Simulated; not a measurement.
# SmO5: a trial structure relaxed, part 2 of 3

Where does this trial cell of SmO5 go when cell and atoms are let free?

DFT PBE, scalar-relativistic, plane waves, PAW; 4f electrons in the core of a trivalent norm-conserving potential. The steps go on from the part before.

## 3. Rough relaxation on the coarse mesh

Edit input.yaml of step 2 so:

```diff
@@ -28 +28,6 @@
   eigenvalues: true
+relax:
+  adjacent_minimum: "off"
+  f_tol: 0.04
+  max_steps: 70
+  cell: { stress_tol: 0.4 }
```

The run is started by

```sh
dft run input.yaml --threads 1 --pin off --max-ram 2560MiB --backend cpu --events-out ev --progress --plain --runs-dir out
```

Output:

```text
Warning: RAYON_NUM_THREADS=1 ignored (pool sized by the plan → 1); use --threads N
Sm: read from a norm-conserving record beside PAW files; such a site has no one-centre terms, and under a hybrid no exact exchange with its core (scaled_semilocal), whatever hamiltonian.pseudopotentials.frozen_core_exchange says
Engine: dft, aarch64-unknown-linux-gnu
[... 4 set-up lines as earlier in the session ...]
  parameter kappa = 0.804
  parameter beta = 0.06672455060314922
  exchange = pbe_x(kappa = kappa, mu = beta*pi^2/3)
  correlation = pbe_c(beta = beta)
Crystal: 6 atoms, lattice volume = 82.677 Å³
Basis set: ecut = 690 eV, 3405 PW (Γ), exchange–correlation on 72×72×90 points (8 copies of the dense FFT grid, shifted against one another)
Bands: 27, of which v1, the nominal top of the filled ones, is band 21 counted from 1 (20 counted from 0)
Symmetry: 16 space group operations
Space group: P4/mmm (ITA 123), of the structure as read, at distance tolerance 4.4e-5 Å
k-points: 18 of 64
Non-local potential: Sm, projectors of the file, l = 0: 2, l = 1: 2, l = 2: 2, l = 3: 1
Non-local potential: O, projectors of the file, l = 0: 2, l = 1: 2, l = 2: 1
PAW form: soft (Blöchl's): semilocal exchange-correlation on the pseudo side does not see the compensation charge
PAW one-centre angular grid: O, 110 points (default); XC on 64 Gauss nodes
Initial density: superposition of atomic densities (chi_scale 0.1, normalization cell, long waves kept (reshape's long-wave potential 0.00 eV rms))
Initial wavefunctions: pseudopotential atomic-orbital guess
Functional: x = pbe(κ = 0.804, μ = 0.2195149727645171), c = pbe(β = 0.06672455060314922)
SCF iter   1: F=—  HF=-3889.708313 eV  |F-HF|=—  |Δ(HF+E_count)|=         —  Δρ=2.38e-1  dr2=6.39e1  ethr=3.10e-3  ⟨swp⟩=8.1  Hψ=2736  notcnv=0
preconditioner: auto → LDOS  [metal: Δε(μ)=0.020 eV  Ē_g=13.399 eV  σ=0.100 eV  W_gap=0.11  n_scr=18 (ndim 8)  ℏωp=21.9 eV  f_vac=0.059  D(μ)=13.72/eV (n_scr^D=236)  β→1.0]
SCF iter   2: F=—  HF=-3894.530938 eV  |F-HF|=—  |Δ(HF+E_count)|=    4.82e0  Δρ=2.20e-1  dr2=5.88e1  ethr=3.10e-3  ⟨swp⟩=4.7  Hψ=1706  notcnv=0  defer=18
SCF iter   3: F=—  HF=-3882.946092 eV  |F-HF|=—  |Δ(HF+E_count)|=    1.16e1  Δρ=1.15e-1  dr2=1.80e1  ethr=3.10e-3  ⟨swp⟩=4.4  Hψ=1539  notcnv=0  defer=26
SCF iter   4: F=—  HF=-3880.762881 eV  |F-HF|=—  |Δ(HF+E_count)|=    2.18e0  Δρ=8.07e-2  dr2=1.02e1  ethr=3.10e-3  ⟨swp⟩=2.2  Hψ=953  notcnv=0  defer=29
SCF iter   5: F=—  HF=-3887.059713 eV  |F-HF|=—  |Δ(HF+E_count)|=    6.30e0  Δρ=2.15e-1  dr2=7.25e1  ethr=3.10e-3  ⟨swp⟩=3.6  Hψ=1114  notcnv=0  defer=27  recentre
SCF iter   6: F=—  HF=-3879.655034 eV  |F-HF|=—  |Δ(HF+E_count)|=    7.40e0  Δρ=2.99e-2  dr2=1.11e0  ethr=3.10e-3  ⟨swp⟩=3.2  Hψ=1108  notcnv=0  defer=16
SCF iter   7: F=—  HF=-3880.335358 eV  |F-HF|=—  |Δ(HF+E_count)|=   6.80e-1  Δρ=1.20e-1  dr2=1.82e1  ethr=2.70e-3  ⟨swp⟩=2.0  Hψ=847  notcnv=0  defer=28  recentre
SCF iter   8: F=—  HF=-3879.713631 eV  |F-HF|=—  |Δ(HF+E_count)|=   6.22e-1  Δρ=4.05e-2  dr2=2.43e0  ethr=2.70e-3  ⟨swp⟩=2.0  Hψ=762  notcnv=0  defer=21
SCF iter   9: F=—  HF=-3879.765315 eV  |F-HF|=—  |Δ(HF+E_count)|=   5.17e-2  Δρ=6.71e-2  dr2=6.57e0  ethr=2.70e-3  ⟨swp⟩=2.0  Hψ=710  notcnv=0  defer=20  recentre
SCF iter  10: F=—  HF=-3879.650267 eV  |F-HF|=—  |Δ(HF+E_count)|=   1.15e-1  Δρ=2.26e-2  dr2=6.26e-1  ethr=2.70e-3  ⟨swp⟩=1.6  Hψ=581  notcnv=0  defer=20
SCF iter  11: F=—  HF=-3879.639715 eV  |F-HF|=—  |Δ(HF+E_count)|=   1.06e-2  Δρ=1.12e-2  dr2=1.45e-1  ethr=1.53e-3  ⟨swp⟩=1.9  Hψ=561  notcnv=0  defer=23
SCF iter  12: F=—  HF=-3879.636006 eV  |F-HF|=—  |Δ(HF+E_count)|=   3.71e-3  Δρ=6.70e-4  dr2=5.35e-4  ethr=3.54e-4  ⟨swp⟩=1.7  Hψ=508  notcnv=0  defer=23
SCF iter  13: F=—  HF=-3879.636283 eV  |F-HF|=—  |Δ(HF+E_count)|=   2.77e-4  Δρ=3.81e-3  dr2=1.97e-2  ethr=1.30e-6  ⟨swp⟩=2.0  Hψ=661  notcnv=0  defer=23
SCF iter  14: F=—  HF=-3879.635909 eV  |F-HF|=—  |Δ(HF+E_count)|=   3.74e-4  Δρ=7.50e-4  dr2=2.49e-4  ethr=1.30e-6  ⟨swp⟩=1.2  Hψ=472  notcnv=0  defer=23
SCF iter  15: F=—  HF=-3879.635926 eV  |F-HF|=—  |Δ(HF+E_count)|=   1.74e-5  Δρ=1.10e-3  dr2=1.33e-3  ethr=6.06e-7  ⟨swp⟩=1.8  Hψ=495  notcnv=0  defer=23  recentre
SCF iter  16: F=—  HF=-3879.635892 eV  |F-HF|=—  |Δ(HF+E_count)|=   3.38e-5  Δρ=6.47e-5  dr2=2.20e-6  ethr=6.06e-7  ⟨swp⟩=1.8  Hψ=485  notcnv=0  defer=23
SCF iter  17: F=—  HF=-3879.636328 eV  |F-HF|=—  |Δ(HF+E_count)|=   4.36e-4  Δρ=1.79e-5  dr2=3.58e-7  ethr=5.36e-9  ⟨swp⟩=2.1  Hψ=767  notcnv=0  defer=23
SCF iter  18: F=-3879.636328 eV  HF=-3879.636328 eV  |F-HF|=3.46e-8  |Δ(HF+E_count)|=   3.04e-9  Δρ=6.30e-6  dr2=3.98e-8  ethr=2.44e-10  ⟨swp⟩=12.4  Hψ=2699  notcnv=0
SCF 1 converged in 18 iterations: F = -3879.636328 eV  dr2 = 3.98e-8
relax step   1: F+E_penalty+E_count = -3879.63632804 eV  Δ(F+E_penalty+E_count) = +0.000e0 eV  max|allowed force component| = 3.674e0 eV/Å  Δτ_max = 0.0000 Å  P = +187.303 GPa  Ω = 82.677 Å³  (18 SCF iters, dr2 threshold 1.00e-7 eV, accepted)
Crystal: 6 atoms, lattice volume = 90.824 Å³
Basis set: ecut = 690 eV, 3761 PW (Γ), exchange–correlation on 72×72×90 points (8 copies of the dense FFT grid, shifted against one another)
Initial density: handed on by an earlier stage of this run
Initial wavefunctions: those handed on with the density
iter 1 solved again at ethr=2.99e-3 eV; its pass at ethr=3.10e-3 eV (dr2=1.22e0 eV) is discarded
SCF iter   1: F=—  HF=-3892.173820 eV  |F-HF|=—  |Δ(HF+E_count)|=         —  Δρ=4.02e-2  dr2=1.23e0  ethr=2.99e-3  ⟨swp⟩=1.2  Hψ=3192  notcnv=0
preconditioner: auto → LDOS  [metal: Δε(μ)=0.018 eV  Ē_g=14.815 eV  σ=0.100 eV  W_gap=0.10  n_scr=18 (ndim 8)  ℏωp=23.1 eV  f_vac=0.236  D(μ)=15.68/eV (n_scr^D=260)  β→1.0]
SCF iter   2: F=—  HF=-3892.010172 eV  |F-HF|=—  |Δ(HF+E_count)|=   1.64e-1  Δρ=4.65e-2  dr2=1.29e0  ethr=2.99e-3  ⟨swp⟩=2.2  Hψ=844  notcnv=0
SCF iter   3: F=—  HF=-3891.956156 eV  |F-HF|=—  |Δ(HF+E_count)|=   5.40e-2  Δρ=2.13e-2  dr2=4.06e-1  ethr=2.99e-3  ⟨swp⟩=2.0  Hψ=738  notcnv=0  defer=12
SCF iter   4: F=—  HF=-3891.959085 eV  |F-HF|=—  |Δ(HF+E_count)|=   2.93e-3  Δρ=1.92e-2  dr2=1.46e-1  ethr=9.91e-4  ⟨swp⟩=2.0  Hψ=684  notcnv=0  defer=20
SCF iter   5: F=—  HF=-3891.951216 eV  |F-HF|=—  |Δ(HF+E_count)|=   7.87e-3  Δρ=9.75e-3  dr2=5.33e-2  ethr=3.56e-4  ⟨swp⟩=1.6  Hψ=569  notcnv=0  defer=20
SCF iter   6: F=—  HF=-3891.948828 eV  |F-HF|=—  |Δ(HF+E_count)|=   2.39e-3  Δρ=1.95e-3  dr2=5.57e-3  ethr=1.30e-4  ⟨swp⟩=1.7  Hψ=492  notcnv=0  defer=20
SCF iter   7: F=—  HF=-3891.948792 eV  |F-HF|=—  |Δ(HF+E_count)|=   3.57e-5  Δρ=1.11e-3  dr2=3.91e-4  ethr=1.36e-5  ⟨swp⟩=1.9  Hψ=573  notcnv=0  defer=20
SCF iter   8: F=—  HF=-3891.949691 eV  |F-HF|=—  |Δ(HF+E_count)|=   8.99e-4  Δρ=1.63e-4  dr2=6.72e-6  ethr=9.54e-7  ⟨swp⟩=1.8  Hψ=551  notcnv=0  defer=20
SCF iter   9: F=—  HF=-3891.949691 eV  |F-HF|=—  |Δ(HF+E_count)|=   1.14e-7  Δρ=4.53e-5  dr2=2.56e-6  ethr=1.64e-8  ⟨swp⟩=2.3  Hψ=675  notcnv=0  defer=20
SCF iter  10: F=-3891.949691 eV  HF=-3891.949691 eV  |F-HF|=7.77e-8  |Δ(HF+E_count)|=   3.07e-8  Δρ=1.48e-5  dr2=1.16e-7  ethr=1.46e-9  ⟨swp⟩=9.9  Hψ=2534  notcnv=0
SCF 2 converged in 10 iterations: F = -3891.949691 eV  dr2 = 1.16e-7
relax step   2: F+E_penalty+E_count = -3891.94969115 eV  Δ(F+E_penalty+E_count) = -1.231e1 eV  max|allowed force component| = 4.765e0 eV/Å  Δτ_max = 0.0071 Å  P = +133.468 GPa  Ω = 90.824 Å³  energy of the carried Pulay correction = -3.080e-3 eV  (10 SCF iters, dr2 threshold 6.00e-7 eV, accepted)
Crystal: 6 atoms, lattice volume = 99.466 Å³
Basis set: ecut = 690 eV, 4025 PW (Γ), exchange–correlation on 72×72×90 points (8 copies of the dense FFT grid, shifted against one another)
SCF iter   1: F=—  HF=-3901.811095 eV  |F-HF|=—  |Δ(HF+E_count)|=         —  Δρ=7.02e-2  dr2=7.08e0  ethr=3.10e-3  ⟨swp⟩=9.4  Hψ=2491  notcnv=0  defer=1
preconditioner: auto → LDOS  [metal: Δε(μ)=0.043 eV  Ē_g=14.181 eV  σ=0.100 eV  W_gap=0.24  n_scr=26 (ndim 8)  ℏωp=22.0 eV  f_vac=0.269  D(μ)=9.68/eV (n_scr^D=122)  β→1.0]
SCF iter   2: F=—  HF=-3901.758486 eV  |F-HF|=—  |Δ(HF+E_count)|=   5.26e-2  Δρ=7.02e-2  dr2=4.19e0  ethr=3.10e-3  ⟨swp⟩=2.1  Hψ=976  notcnv=0  defer=23
SCF iter   3: F=—  HF=-3901.651384 eV  |F-HF|=—  |Δ(HF+E_count)|=   1.07e-1  Δρ=5.02e-2  dr2=2.66e0  ethr=3.10e-3  ⟨swp⟩=2.0  Hψ=676  notcnv=0  defer=23
SCF iter   4: F=—  HF=-3901.583759 eV  |F-HF|=—  |Δ(HF+E_count)|=   6.76e-2  Δρ=1.99e-2  dr2=3.75e-1  ethr=3.10e-3  ⟨swp⟩=1.9  Hψ=621  notcnv=0  defer=22
SCF iter   5: F=—  HF=-3901.576844 eV  |F-HF|=—  |Δ(HF+E_count)|=   6.91e-3  Δρ=6.84e-3  dr2=3.46e-2  ethr=9.15e-4  ⟨swp⟩=2.0  Hψ=771  notcnv=0  defer=19
SCF iter   6: F=—  HF=-3901.577961 eV  |F-HF|=—  |Δ(HF+E_count)|=   1.12e-3  Δρ=1.25e-2  dr2=2.41e-1  ethr=8.43e-5  ⟨swp⟩=2.0  Hψ=650  notcnv=0  defer=19
SCF iter   7: F=—  HF=-3901.574141 eV  |F-HF|=—  |Δ(HF+E_count)|=   3.82e-3  Δρ=4.87e-3  dr2=3.50e-2  ethr=8.43e-5  ⟨swp⟩=1.7  Hψ=504  notcnv=0  defer=19
SCF iter   8: F=—  HF=-3901.573541 eV  |F-HF|=—  |Δ(HF+E_count)|=   6.01e-4  Δρ=1.10e-3  dr2=1.80e-3  ethr=8.43e-5  ⟨swp⟩=1.7  Hψ=493  notcnv=0  defer=19
SCF iter   9: F=—  HF=-3901.573448 eV  |F-HF|=—  |Δ(HF+E_count)|=   9.24e-5  Δρ=4.49e-4  dr2=2.79e-4  ethr=4.39e-6  ⟨swp⟩=2.0  Hψ=566  notcnv=0  defer=19
SCF iter  10: F=—  HF=-3901.574427 eV  |F-HF|=—  |Δ(HF+E_count)|=   9.79e-4  Δρ=7.84e-5  dr2=9.28e-6  ethr=6.79e-7  ⟨swp⟩=1.6  Hψ=485  notcnv=0  defer=19
SCF iter  11: F=-3901.574427 eV  HF=-3901.574427 eV  |F-HF|=1.60e-7  |Δ(HF+E_count)|=   1.93e-7  Δρ=1.53e-5  dr2=2.03e-7  ethr=1.46e-9  ⟨swp⟩=11.9  Hψ=2750  notcnv=0
SCF 3 converged in 11 iterations: F = -3901.574427 eV  dr2 = 2.03e-7
relax step   3: F+E_penalty+E_count = -3901.57442663 eV  Δ(F+E_penalty+E_count) = -9.625e0 eV  max|allowed force component| = 4.631e0 eV/Å  Δτ_max = 0.0139 Å  P = +93.776 GPa  Ω = 99.466 Å³  energy of the carried Pulay correction = -6.048e-3 eV  (11 SCF iters, dr2 threshold 6.00e-7 eV, accepted)
[... from here on, the SCF cycles and remarks between the steps are left out ...]
relax step   4: F+E_penalty+E_count = -3908.07993838 eV  Δ(F+E_penalty+E_count) = -6.506e0 eV  max|allowed force component| = 1.204e0 eV/Å  Δτ_max = 0.0203 Å  P = +58.706 GPa  Ω = 108.522 Å³  energy of the carried Pulay correction = -8.874e-3 eV  (16 SCF iters, dr2 threshold 6.00e-7 eV, accepted)
relax step   5: F+E_penalty+E_count = -3912.04281037 eV  Δ(F+E_penalty+E_count) = -3.963e0 eV  max|allowed force component| = 2.465e0 eV/Å  Δτ_max = 0.0085 Å  P = +34.216 GPa  Ω = 118.061 Å³  energy of the carried Pulay correction = -1.158e-2 eV  (13 SCF iters, dr2 threshold 6.00e-7 eV, accepted)
relax step   6: F+E_penalty+E_count = -3914.34605517 eV  Δ(F+E_penalty+E_count) = -2.303e0 eV  max|allowed force component| = 2.089e0 eV/Å  Δτ_max = 0.0043 Å  P = +17.001 GPa  Ω = 128.676 Å³  energy of the carried Pulay correction = -1.431e-2 eV  (11 SCF iters, dr2 threshold 6.00e-7 eV, accepted)
relax step   7: F+E_penalty+E_count = -3915.39797422 eV  Δ(F+E_penalty+E_count) = -1.052e0 eV  max|allowed force component| = 7.027e-1 eV/Å  Δτ_max = 0.0008 Å  P = +4.906 GPa  Ω = 144.692 Å³  energy of the carried Pulay correction = -1.797e-2 eV  (10 SCF iters, dr2 threshold 6.00e-7 eV, accepted)
relax step   8: F+E_penalty+E_count = -3915.53909480 eV  Δ(F+E_penalty+E_count) = -1.411e-1 eV  max|allowed force component| = 6.753e-2 eV/Å  Δτ_max = 0.0009 Å  P = -0.427 GPa  Ω = 157.670 Å³  energy of the carried Pulay correction = -2.060e-2 eV  (9 SCF iters, dr2 threshold 6.00e-7 eV, accepted)
relax step   9: F+E_penalty+E_count = -3915.54065962 eV  Δ(F+E_penalty+E_count) = -1.565e-3 eV  max|allowed force component| = 3.810e-3 eV/Å  Δτ_max = 0.0001 Å  P = -0.034 GPa  Ω = 156.641 Å³  energy of the carried Pulay correction = -2.040e-2 eV  (6 SCF iters, dr2 threshold 6.00e-7 eV, accepted)
relax step  10: F+E_penalty+E_count = -3915.88068745 eV  Δ(F+E_penalty+E_count) = -3.400e-1 eV  max|allowed force component| = 2.356e-2 eV/Å  Δτ_max = 0.0000 Å  P = +1.877 GPa  Ω = 156.641 Å³  stress off target by 2.49e0 GPa  SCF on the basis re-selected at this cell (its energy is not comparable with the rows above)  (7 SCF iters)
relax step  11: F+E_penalty+E_count = -3915.92550562 eV  Δ(F+E_penalty+E_count) = -4.482e-2 eV  max|allowed force component| = 9.231e-2 eV/Å  Δτ_max = 0.0012 Å  P = +0.365 GPa  Ω = 164.825 Å³  energy of the carried Pulay correction = -4.266e-4 eV  (9 SCF iters, dr2 threshold 6.00e-7 eV, accepted)
relax step  12: F+E_penalty+E_count = -3915.94260841 eV  Δ(F+E_penalty+E_count) = -1.710e-2 eV  max|allowed force component| = 1.859e-2 eV/Å  Δτ_max = 0.0013 Å  P = -0.234 GPa  Ω = 172.830 Å³  energy of the carried Pulay correction = -1.099e-3 eV  (8 SCF iters, dr2 threshold 6.00e-7 eV, accepted)
relax step  13: F+E_penalty+E_count = -3915.95347939 eV  Δ(F+E_penalty+E_count) = -1.087e-2 eV  max|allowed force component| = 3.382e-2 eV/Å  Δτ_max = 0.0005 Å  P = -0.391 GPa  Ω = 180.569 Å³  energy of the carried Pulay correction = -1.743e-3 eV  (8 SCF iters, dr2 threshold 6.00e-7 eV, accepted)
relax step  14: F+E_penalty+E_count = -3915.95936531 eV  Δ(F+E_penalty+E_count) = -5.886e-3 eV  max|allowed force component| = 3.264e-2 eV/Å  Δτ_max = 0.0005 Å  P = -0.268 GPa  Ω = 186.868 Å³  energy of the carried Pulay correction = -2.219e-3 eV  (8 SCF iters, dr2 threshold 6.00e-7 eV, accepted)
relax step  15: F+E_penalty+E_count = -3915.96060837 eV  Δ(F+E_penalty+E_count) = -1.243e-3 eV  max|allowed force component| = 3.108e-3 eV/Å  Δτ_max = 0.0008 Å  P = -0.018 GPa  Ω = 186.866 Å³  energy of the carried Pulay correction = -2.208e-3 eV  (6 SCF iters, dr2 threshold 4.30e-7 eV, accepted)
Basis set: ecut = 690 eV, 7689 PW (Γ), exchange–correlation on 100×100×108 points (8 copies of the dense FFT grid, shifted against one another)
iter 1 solved again at ethr=9.49e-7 eV; its pass at ethr=3.10e-3 eV (dr2=3.89e-4 eV) is discarded
SCF iter   1: F=—  HF=-3915.966874 eV  |F-HF|=—  |Δ(HF+E_count)|=         —  Δρ=3.62e-4  dr2=1.83e-5  ethr=9.49e-7  ⟨swp⟩=4.1  Hψ=3606  notcnv=0
preconditioner: auto → LDOS  [metal: Δε(μ)=0.012 eV  Ē_g=11.833 eV  σ=0.100 eV  W_gap=0.07  n_scr=26 (ndim 8)  ℏωp=16.1 eV  f_vac=0.467  D(μ)=30.88/eV (n_scr^D=502)  β→1.0]
SCF iter   2: F=—  HF=-3915.969292 eV  |F-HF|=—  |Δ(HF+E_count)|=   2.42e-3  Δρ=6.30e-5  dr2=5.59e-6  ethr=4.45e-8  ⟨swp⟩=2.9  Hψ=991  notcnv=0
SCF iter   3: F=—  HF=-3915.969287 eV  |F-HF|=—  |Δ(HF+E_count)|=   4.85e-6  Δρ=2.53e-4  dr2=3.25e-5  ethr=1.36e-8  ⟨swp⟩=2.1  Hψ=730  notcnv=0  recentre
SCF iter   4: F=—  HF=-3915.969293 eV  |F-HF|=—  |Δ(HF+E_count)|=   6.21e-6  Δρ=1.26e-4  dr2=8.47e-6  ethr=1.36e-8  ⟨swp⟩=1.6  Hψ=510  notcnv=0
SCF iter   5: F=—  HF=-3915.969287 eV  |F-HF|=—  |Δ(HF+E_count)|=   6.27e-6  Δρ=2.81e-5  dr2=5.83e-7  ethr=1.36e-8  ⟨swp⟩=1.7  Hψ=528  notcnv=0
SCF iter   6: F=—  HF=-3915.969140 eV  |F-HF|=—  |Δ(HF+E_count)|=   1.47e-4  Δρ=6.34e-6  dr2=1.19e-7  ethr=1.42e-9  ⟨swp⟩=2.0  Hψ=723  notcnv=0
SCF iter   7: F=—  HF=-3915.969140 eV  |F-HF|=—  |Δ(HF+E_count)|=   1.39e-8  Δρ=2.15e-6  dr2=4.50e-9  ethr=2.91e-10  ⟨swp⟩=1.8  Hψ=549  notcnv=0
SCF iter   8: F=-3915.969140 eV  HF=-3915.969140 eV  |F-HF|=1.24e-10  |Δ(HF+E_count)|=   6.09e-9  Δρ=2.43e-7  dr2=4.45e-11  ethr=9.37e-12  ⟨swp⟩=5.6  Hψ=1784  notcnv=0
SCF 16 converged in 8 iterations: F = -3915.969140 eV  dr2 = 4.45e-11
relax step  16: F+E_penalty+E_count = -3915.96914042 eV  Δ(F+E_penalty+E_count) = -8.532e-3 eV  max|allowed force component| = 5.437e-3 eV/Å  Δτ_max = 0.0000 Å  P = +0.040 GPa  Ω = 186.866 Å³  stress off target by 1.37e-1 GPa  SCF on the basis re-selected at this cell (its energy is not comparable with the rows above)  (8 SCF iters)
basis re-selected at this cell: Δ(F+E_penalty+E_count) = -8.532e-3 eV, ΔP = +0.058 GPa vs the last step (what re-selecting the basis moved, of the pressure what is left beyond the Pulay correction that the steps carried, after the strain that the cell walked since its last selection, with what the two solves' SCF thresholds leave and, on support functions, any second-order correction that the steps lacked; it is no measure of the basis error at this ecutwfc). The dense FFT grid was sized anew with the basis: this SCF ran on 50×50×54 points, the steps before it on 48×48×45, so part of this shift can come from that change (see relax.cell in the input reference). This SCF's stress stands 1.37e-1 GPa from its target on what of the cell is left free (relax.cell.stress_tol is 4.00e-1 GPa) and its largest allowed force component is 5.44e-3 eV/Å (relax.f_tol is 4.00e-2 eV/Å): within both
SCF converged after 8 iterations
Free energy (F): -3915.969140 eV
Harris-Foulkes:  -3915.969140 eV  (|F-HF|=1.24e-10)
Internal energy: -3915.814683 eV  (E = F + TS)
E sigma→0 (E₀):  -3915.891912 eV
Entropy (-TS):   -0.154457 eV (-25.743 meV/atom)
Fermi energy:    -0.883852 eV
--- Per-component energies (eV) ---
  E_band       = -497.572011
  E_kinetic    = 1116.372051
  E_local      = -4413.775789  (includes V_loc(G=0)·N_el)
  E_nonlocal   = 277.955211
  E_hartree    = 1670.219730
  E_xc         = -630.798669
  E_vxc        = -644.039372  (∫ρ·V_xc dr)
  E_paw        = -787.145565  (= ΣΔE_a)
  E_vpaw       = -174.525112  (= ΣTr[D̂ρ^β])
  E_aug_tail   = 0.001304  (compensation charges beyond the density's cutoff)
  E_ewald      = -1148.642957
  E_smearing   = -0.154457  (= −TS)
  E_closure    = 0.000000  (closes the sum)
  Σ components = -3915.969140   (vs F -3915.969140, Δ=0.00e0)
--- Forces (eV/Å), atoms counted from 1 ---
  atom   1  Sm     0.00000000    -0.00000000     0.00000000
  atom   2  O      0.00543747    -0.00000000     0.00000000
  atom   3  O     -0.00543747     0.00000000    -0.00000000
  atom   4  O      0.00000000     0.00543747     0.00000000
  atom   5  O     -0.00000000    -0.00543747    -0.00000000
  atom   6  O      0.00000000    -0.00000000     0.00000000
  max |Σ_I F_I| component: 3.12e-17 eV/Å
--- Stress (GPa, compression-positive) ---
       -0.008389       0.000000       0.000000
        0.000000      -0.008389       0.000000
        0.000000       0.000000       0.137213
  P = ⅓ Tr σ = 0.0401 GPa (0.401 kbar)
--- Band table (eV; the first three rows and the last of 18) ---
  k-point 0: bands = ["-41.4893", "-24.7503", "-24.7468", "-21.6442", "-21.6442", "-21.0152", "-15.6569", "-14.0816", "-14.0816", "-9.2893", "-8.9997", "-6.3005", "-6.3005", "-6.2694", "-6.1713", "-2.5265", "-1.7182", "-1.7182", "-0.9196", "-0.9196", "-0.9120", "-0.4581", "1.3560", "4.3256", "4.3256", "5.3497", "5.6050"]
  k-point 1: bands = ["-41.4893", "-24.7503", "-24.7467", "-21.6442", "-21.6442", "-21.0157", "-15.6569", "-14.0815", "-14.0815", "-9.2892", "-8.9995", "-6.2999", "-6.2999", "-6.2736", "-6.1741", "-2.5257", "-1.7330", "-1.7330", "-0.9345", "-0.9142", "-0.9142", "-0.4580", "1.7230", "4.2730", "4.2730", "4.7883", "5.6100"]
  k-point 2: bands = ["-41.4893", "-24.7503", "-24.7467", "-21.6442", "-21.6442", "-21.0162", "-15.6569", "-14.0815", "-14.0815", "-9.2891", "-8.9992", "-6.2993", "-6.2993", "-6.2778", "-6.1769", "-2.5248", "-1.7474", "-1.7474", "-0.9559", "-0.9091", "-0.9091", "-0.4580", "2.3705", "3.6957", "4.2255", "4.2255", "5.6150"]
  k-point 17: bands = ["-41.4883", "-24.9883", "-24.9883", "-21.0135", "-20.8358", "-20.8358", "-15.7928", "-15.6969", "-15.6559", "-7.1514", "-7.1514", "-6.9062", "-6.4169", "-6.4169", "-6.0105", "-1.1149", "-1.0212", "-1.0212", "-0.9507", "-0.9507", "-0.9226", "-0.8236", "2.3996", "3.1698", "3.1698", "3.4241", "4.0723"]
--- Relaxed structure (14 steps of the walk, 14 accepted, 2 SCFs on fresh bases) ---
  F+E_penalty+E_count = -3915.96914042 eV   max|allowed force component| = 5.437e-3 eV/Å   (the final SCF, on the basis selected at the relaxed cell)
  cell:  # Å, volume = 186.8661 Å³
    - [5.628682362303578, -2.965644089354618e-34, -4.5332693501857774e-33]
    - [-3.2201529097368845e-33, 5.628682362303577, -5.836300556287364e-33]
    - [-5.115052748255269e-33, -6.518565671206471e-33, 5.898165516747325]
  atoms:
    - { symbol: Sm, position: [0.49999999999999994, 0.4999999999999999, 0.4999999999999999] }
    - { symbol: O, position: [0.8847700659830363, 0.4999999999999999, 0.4999999999999999] }
    - { symbol: O, position: [0.11522993401696376, 0.4999999999999999, 0.4999999999999999] }
    - { symbol: O, position: [0.49999999999999994, 0.8847700659830362, 0.4999999999999999] }
    - { symbol: O, position: [0.49999999999999994, 0.11522993401696374, 0.4999999999999999] }
    - { symbol: O, position: [-1.312608466870303e-19, 6.724428621261761e-20, -1.2807320220763048e-34] }
```

Run time: 2.8 min. Hardware: 1 thread of Arm Neoverse V1, shared host; peak memory 0.52 GiB.

The steps of the relaxation:

| step | E - E(step 1) (eV/cell) | largest force component (eV/Å) | pressure (GPa) | volume (Å³) |
| --- | --- | --- | --- | --- |
| 1 | 0.0000 | 3.6738 | 187.30 | 82.68 |
| 2 | -12.3134 | 4.7647 | 133.47 | 90.82 |
| 3 | -21.9381 | 4.6315 | 93.78 | 99.47 |
| 4 | -28.4436 | 1.2038 | 58.71 | 108.52 |
| 5 | -32.4065 | 2.4646 | 34.22 | 118.06 |
| 6 | -34.7097 | 2.0888 | 17.00 | 128.68 |
| 7 | -35.7616 | 0.7027 | 4.91 | 144.69 |
| 8 | -35.9028 | 0.0675 | -0.43 | 157.67 |
| 9 | -35.9043 | 0.0038 | -0.03 | 156.64 |
| 10 | -36.2444 | 0.0236 | 1.88 | 156.64 |
| 11 | -36.2892 | 0.0923 | 0.37 | 164.82 |
| 12 | -36.3063 | 0.0186 | -0.23 | 172.83 |
| 13 | -36.3172 | 0.0338 | -0.39 | 180.57 |
| 14 | -36.3230 | 0.0326 | -0.27 | 186.87 |
| 15 | -36.3243 | 0.0031 | -0.02 | 186.87 |
| 16 | -36.3328 | 0.0054 | 0.04 | 186.87 |

Step 1 is the start. Steps 10, 16 each repeat the geometry before them on a plane-wave basis chosen anew, so the energy can jump there without any move.

|  | before | after | change |
| --- | --- | --- | --- |
| a (Å) | 4.199 | 5.629 | +34.1 % |
| b (Å) | 4.199 | 5.629 | +34.1 % |
| c (Å) | 4.690 | 5.898 | +25.8 % |
| volume (Å³/atom) | 13.78 | 31.14 | +126.0 % |
| shortest distance (Å) | 1.048 | 1.297 | +23.8 % |
| space group (0.01 Å) | P4/mmm | P4/mmm | same |

The end holds layers, chains or molecules that no bond joins, and this functional has no dispersion term, so the space between them comes out too large.

Forces and stress were held to the start's 16 operations: a distortion of lower symmetry was not tested.

[end of part 2 of 3]
